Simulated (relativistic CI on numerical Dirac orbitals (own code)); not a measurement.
# Ions with 52 electrons, Au²⁷⁺ to At³³⁺: levels along an isoelectronic sequence

How do the lowest levels of 52-electron ions move as Z rises from 79 to 85? Each ion is run with the same configurations.

Method: Dirac-Coulomb-Breit CI, KLI orbitals optimised for each configuration, model QED (radiative potential, 1s self-energy scaled to tabulated hydrogen-like ionisation energies). Code: relativistic CI on numerical Dirac orbitals (own code) version 2.

## Step 1: Starting point

```
electrons      : 52
ions           : Au²⁷⁺, Hg²⁸⁺, Tl²⁹⁺, Pb³⁰⁺, Bi³¹⁺, Po³²⁺, At³³⁺
configurations : [Kr] 4d10 4f4 5s2; [Kr] 4d10 4f6; [Kr] 4d10 5s2 5p4; [Kr] 4d10 4f 5s2 5p3; [Kr] 4d10 4f5 5s
```

## Step 2: Au²⁷⁺ (Z = 79)

The run's settings:

```ini
atom Au  Z=79  charge=27  electrons=52
nucleus A=197  rms_radius_fm=5.4371
hamiltonian dirac-coulomb  breit=on  qed=on  c_scale=1
orbitals kli  potential=per-configuration
slater_scale 1
correlation none
mixing on
configurations
  [Kr] 4d10 4f4 5s2
  [Kr] 4d10 4f6
  [Kr] 4d10 5s2 5p4
  [Kr] 4d10 4f 5s2 5p3
  [Kr] 4d10 4f5 5s
end
```

The program writes no log. Results of the run, from its result record (rounded, main fields):

```text
{
  "status": "converged",
  "levels [i, E_cm, J2, conf, term, w_term, jj, w_jj, g, tau_s]": [
    [0, 0, 0, "4f6", "5D", 0.4189, "4f5/2^6", 0.7056, "-", "-"],
    [1, 14409.105, 2, "4f6", "7F", 0.6019, "4f5/2^5 4f7/2", 0.7358, 1.495, 0.005007],
    [2, 27001.306, 4, "4f6", "7F", 0.7553, "4f5/2^4 4f7/2^2", 0.585, 1.476, 0.005547],
    [3, 37161.935, 6, "4f6", "7F", 0.8177, "4f5/2^4 4f7/2^2", 0.4389, 1.463, 0.01008],
    [4, 45373.083, 8, "4f6", "7F", 0.8126, "4f5/2^4 4f7/2^2", 0.3769, 1.452, 0.02137],
    [5, 51538.489, 10, "4f6", "7F", 0.7485, "4f5/2^4 4f7/2^2", 0.3658, 1.438, 0.06734],
    [6, 53799.098, 12, "4f6", "7F", 0.5577, "4f5/2^4 4f7/2^2", 0.2966, 1.384, 2.708],
    [7, 54340.93, 0, "4f6", "7F", 0.5165, "4f5/2^4 4f7/2^2", 0.4784, "-", 0.0003042],
    [8, 74794.253, 2, "4f6", "5D", 0.4167, "4f5/2^4 4f7/2^2", 0.3411, 1.434, 0.0003554],
    [9, 77477.831, 12, "4f6", "5L", 0.3588, "4f5/2^5 4f7/2", 0.536, 0.9298, 0.002928],
    [10, 91928.084, 4, "4f6", "5G", 0.3876, "4f5/2^5 4f7/2", 0.4665, 0.6811, 0.0006016],
    [11, 93228.296, 4, "4f6", "5D", 0.6569, "4f5/2^4 4f7/2^2", 0.5171, 1.403, 0.0004605],
    [12, 95850.235, 14, "4f6", "5L", 0.5771, "4f5/2^4 4f7/2^2", 0.8299, 0.9825, 0.002837],
    [13, 96204.638, 6, "4f6", "5H", 0.3007, "4f5/2^5 4f7/2", 0.4535, 0.8388, 0.0006449],
    [14, 97999.339, 10, "4f6", "5H", 0.2434, "4f5/2^4 4f7/2^2", 0.5129, 1.053, 0.0007035],
    [15, 100535.53, 8, "4f6", "5H", 0.3017, "4f5/2^4 4f7/2^2", 0.3352, 0.9653, 0.0006848],
    [16, 102360.13, 12, "4f6", "5L", 0.2923, "4f5/2^4 4f7/2^2", 0.4362, 1.081, 0.0007858],
    [17, 106539.33, 16, "4f6", "5L", 0.655, "4f5/2^4 4f7/2^2", 0.5347, 1.047, 0.01717],
    [18, 107858.73, 6, "4f6", "5D", 0.4889, "4f5/2^4 4f7/2^2", 0.4541, 1.297, 0.001505],
    [19, 108757.45, 20, "4f6", "5L", 0.4743, "4f5/2^4 4f7/2^2", 0.7206, 1.117, "-"],
    "... 20 more rows left out ..."
  ],
  "lines, the strongest and those to the lowest levels [upper, lower, type, S_au, A_per_s, branching]": [
    [1, 0, "M1", 7.426, 199.7, 1],
    [2, 1, "M1", 16.74, 180.3, 1],
    [3, 2, "M1", 24.54, 99.17, 1],
    [7, 1, "M1", 1.914, 3288, 1],
    [8, 2, "M1", 2.47, 2425, 0.8617],
    [10, 1, "M1", 0.4235, 1064, 0.6403],
    [10, 2, "M1", 0.4045, 597.3, 0.3593],
    [11, 1, "M1", 0.02964, 78.3, 0.03606],
    [13, 2, "M1", 0.6167, 787.5, 0.5079],
    [14, 5, "M1", 3.469, 853.2, 0.6002]
  ],
  "n_levels_all": 843,
  "total_energy [Ha]": -18663.089647,
  "configurations [conf, odd, states, E_av_cm, breit_Ha, qed_Ha, corr_Ha]": [
    ["4f4 5s2", 0, 1001, 2.35839e+06, 21.59, 14.86, "-"],
    ["4f6", 0, 3003, 231687, 21.55, 14.82, "-"],
    ["5s2 5p4", 0, 15, 9.85246e+06, 21.7, 14.88, "-"],
    ["4f 5s2 5p3", 0, 280, 7.83726e+06, 21.67, 14.88, "-"],
    ["4f5 5s", 1, 4004, 1.25114e+06, 21.57, 14.84, "-"]
  ]
}
```

Wall time 0.46 s (1 thread, shared host).

## Step 3: Hg²⁸⁺ (Z = 80)

Changes to the settings of step 2:

```diff
@@ -1,3 +1,3 @@
-atom Au  Z=79  charge=27  electrons=52
-nucleus A=197  rms_radius_fm=5.4371
+atom Hg  Z=80  charge=28  electrons=52
+nucleus A=202  rms_radius_fm=5.4648
 hamiltonian dirac-coulomb  breit=on  qed=on  c_scale=1
```

Main fields:

```text
{
  "status": "converged",
  "levels [i, E_cm, J2, conf, term, w_term, jj, w_jj, g, tau_s]": [
    [0, 0, 0, "4f6", "5D", 0.43, "4f5/2^6", 0.7419, "-", "-"],
    [1, 17087.862, 2, "4f6", "7F", 0.5735, "4f5/2^5 4f7/2", 0.761, 1.495, 0.003143],
    [2, 31459.964, 4, "4f6", "7F", 0.7348, "4f5/2^4 4f7/2^2", 0.5824, 1.472, 0.003844],
    [3, 42711.805, 6, "4f6", "7F", 0.7973, "4f5/2^4 4f7/2^2", 0.445, 1.457, 0.007597],
    [4, 51600.68, 8, "4f6", "7F", 0.7881, "4f5/2^4 4f7/2^2", 0.3886, 1.445, 0.0172],
    [5, 58031.345, 10, "4f6", "7F", 0.7155, "4f5/2^4 4f7/2^2", 0.381, 1.428, 0.06071],
    [6, 59401.51, 12, "4f6", "7F", 0.4903, "4f5/2^5 4f7/2", 0.3687, 1.356, 12.91],
    [7, 59443.747, 0, "4f6", "7F", 0.5419, "4f5/2^4 4f7/2^2", 0.5253, "-", 0.0002385],
    [8, 81573.164, 2, "4f6", "5D", 0.387, "4f5/2^4 4f7/2^2", 0.3678, 1.425, 0.0002856],
    [9, 82648.335, 12, "4f6", "5L", 0.3403, "4f5/2^5 4f7/2", 0.4804, 0.9504, 0.002277],
    [10, 97351.125, 4, "4f6", "5G", 0.3484, "4f5/2^5 4f7/2", 0.4783, 0.719, 0.0004582],
    [11, 101116.42, 4, "4f6", "5D", 0.6245, "4f5/2^4 4f7/2^2", 0.527, 1.384, 0.0003881],
    [12, 102119.48, 6, "4f6", "5H", 0.2873, "4f5/2^5 4f7/2", 0.4813, 0.8513, 0.0005187],
    [13, 102686.37, 14, "4f6", "5L", 0.5501, "4f5/2^4 4f7/2^2", 0.8492, 0.9879, 0.001983],
    "... 26 more rows left out ..."
  ],
  "n_levels_all": 843,
  "total_energy [Ha]": -19241.130029,
  "configurations [conf, odd, states, E_av_cm, breit_Ha, qed_Ha, corr_Ha]": [
    ["4f4 5s2", 0, 1001, 2.58775e+06, 22.57, 15.57, "-"],
    ["4f6", 0, 3003, 245443, 22.52, 15.53, "-"],
    ["5s2 5p4", 0, 15, 1.06635e+07, 22.69, 15.59, "-"],
    ["4f 5s2 5p3", 0, 280, 8.49889e+06, 22.66, 15.59, "-"],
    ["4f5 5s", 1, 4004, 1.37132e+06, 22.54, 15.55, "-"]
  ]
}
```

Run time: 0.46 s. Hardware: 1 thread, shared host.

## Step 4: Tl²⁹⁺ (Z = 81)

Changes to the settings of step 3:

```diff
@@ -1,3 +1,3 @@
-atom Hg  Z=80  charge=28  electrons=52
-nucleus A=202  rms_radius_fm=5.4648
+atom Tl  Z=81  charge=29  electrons=52
+nucleus A=205  rms_radius_fm=5.4759
 hamiltonian dirac-coulomb  breit=on  qed=on  c_scale=1
```

Main fields:

```text
{
  "status": "converged",
  "levels [i, E_cm, J2, conf, term, w_term, jj, w_jj, g, tau_s]": [
    [0, 0, 0, "4f6", "5D", 0.4378, "4f5/2^6", 0.7739, "-", "-"],
    [1, 20064.013, 2, "4f6", "7F", 0.5464, "4f5/2^5 4f7/2", 0.7842, 1.495, 0.002029],
    [2, 36362.173, 4, "4f6", "7F", 0.7137, "4f5/2^4 4f7/2^2", 0.5777, 1.468, 0.002719],
    [3, 48754.746, 6, "4f6", "7F", 0.7751, "4f5/2^4 4f7/2^2", 0.4495, 1.451, 0.00583],
    [4, 58332.178, 8, "4f6", "7F", 0.7612, "4f5/2^4 4f7/2^2", 0.3991, 1.437, 0.01407],
    [5, 64988.777, 10, "4f6", "7F", 0.6799, "4f5/2^4 4f7/2^2", 0.3946, 1.417, 0.05617],
    [6, 65132.63, 12, "4f6", "7F", 0.4197, "4f5/2^5 4f7/2", 0.4502, 1.323, "-"],
    [7, 65173.313, 0, "4f6", "7F", 0.5627, "4f5/2^4 4f7/2^2", 0.5689, "-", 0.0001872],
    [8, 88511.95, 12, "4f6", "5L", 0.3228, "4f5/2^5 4f7/2", 0.4138, 0.9746, 0.001755],
    [9, 89006.237, 2, "4f6", "5D", 0.3596, "4f5/2^4 4f7/2^2", 0.3951, 1.415, 0.0002306],
    [10, 103147.12, 4, "4f6", "3F", 0.3364, "4f5/2^5 4f7/2", 0.4886, 0.7525, 0.0003554],
    [11, 108421.7, 6, "4f6", "5H", 0.2728, "4f5/2^5 4f7/2", 0.5023, 0.8647, 0.0004202],
    [12, 109620.77, 4, "4f6", "5D", 0.5967, "4f5/2^4 4f7/2^2", 0.545, 1.366, 0.0003267],
    [13, 110044.89, 14, "4f6", "5L", 0.525, "4f5/2^4 4f7/2^2", 0.8662, 0.9929, 0.001409],
    "... 26 more rows left out ..."
  ],
  "n_levels_all": 843,
  "total_energy [Ha]": -19830.032026,
  "configurations [conf, odd, states, E_av_cm, breit_Ha, qed_Ha, corr_Ha]": [
    ["4f4 5s2", 0, 1001, 2.82361e+06, 23.58, 16.31, "-"],
    ["4f6", 0, 3003, 260063, 23.53, 16.26, "-"],
    ["5s2 5p4", 0, 15, 1.14968e+07, 23.7, 16.33, "-"],
    ["4f 5s2 5p3", 0, 280, 9.17889e+06, 23.67, 16.33, "-"],
    ["4f5 5s", 1, 4004, 1.4952e+06, 23.55, 16.29, "-"]
  ]
}
```

Wall time 0.73 s (1 thread, shared host).

## Step 5: Pb³⁰⁺ (Z = 82)

Changes to the settings of step 4:

```diff
@@ -1,3 +1,3 @@
-atom Tl  Z=81  charge=29  electrons=52
-nucleus A=205  rms_radius_fm=5.4759
+atom Pb  Z=82  charge=30  electrons=52
+nucleus A=208  rms_radius_fm=5.5012
 hamiltonian dirac-coulomb  breit=on  qed=on  c_scale=1
```

Main fields:

```text
{
  "status": "converged",
  "levels [i, E_cm, J2, conf, term, w_term, jj, w_jj, g, tau_s]": [
    [0, 0, 0, "4f6", "5D", 0.4427, "4f5/2^6", 0.8018, "-", "-"],
    [1, 23340.182, 2, "4f6", "7F", 0.5207, "4f5/2^5 4f7/2", 0.8054, 1.495, 0.001344],
    [2, 41705.558, 4, "4f6", "7F", 0.6923, "4f5/2^4 4f7/2^2", 0.5705, 1.463, 0.001962],
    [3, 55279.507, 6, "4f6", "7F", 0.7509, "4f5/2^4 4f7/2^2", 0.452, 1.443, 0.00456],
    [4, 65550.681, 8, "4f6", "7F", 0.7318, "4f5/2^4 4f7/2^2", 0.4078, 1.427, 0.01171],
    [5, 70938.141, 12, "4f6", "7F", 0.3503, "4f5/2^5 4f7/2", 0.5342, 1.287, "-"],
    [6, 71538.534, 0, "4f6", "7F", 0.5794, "4f5/2^4 4f7/2^2", 0.609, "-", 0.0001473],
    [7, 72386.936, 10, "4f6", "7F", 0.6417, "4f5/2^4 4f7/2^2", 0.4059, 1.404, 0.05316],
    [8, 95133.1, 12, "4f6", "5L", 0.3059, "4f5/2^4 4f7/2^2", 0.4588, 1.001, 0.001333],
    [9, 97103.943, 2, "4f6", "7F", 0.3676, "4f5/2^4 4f7/2^2", 0.4227, 1.404, 0.0001871],
    [10, 109341.49, 4, "4f6", "3F", 0.3349, "4f5/2^5 4f7/2", 0.4946, 0.7839, 0.0002774],
    [11, 115139.84, 6, "4f6", "5H", 0.2581, "4f5/2^5 4f7/2", 0.5161, 0.8786, 0.0003421],
    [12, 117941.37, 14, "4f6", "5L", 0.5017, "4f5/2^4 4f7/2^2", 0.8811, 0.9975, 0.001016],
    [13, 118741.77, 4, "4f6", "5D", 0.57, "4f5/2^4 4f7/2^2", 0.5661, 1.348, 0.0002768],
    "... 26 more rows left out ..."
  ],
  "n_levels_all": 843,
  "total_energy [Ha]": -20429.888319,
  "configurations [conf, odd, states, E_av_cm, breit_Ha, qed_Ha, corr_Ha]": [
    ["4f4 5s2", 0, 1001, 3.06577e+06, 24.62, 17.08, "-"],
    ["4f6", 0, 3003, 275579, 24.57, 17.02, "-"],
    ["5s2 5p4", 0, 15, 1.23519e+07, 24.76, 17.1, "-"],
    ["4f 5s2 5p3", 0, 280, 9.87689e+06, 24.72, 17.09, "-"],
    ["4f5 5s", 1, 4004, 1.62271e+06, 24.6, 17.05, "-"]
  ]
}
```

Run time: 0.72 s. Hardware: 1 thread, shared host.

[end of part 1 of 2]
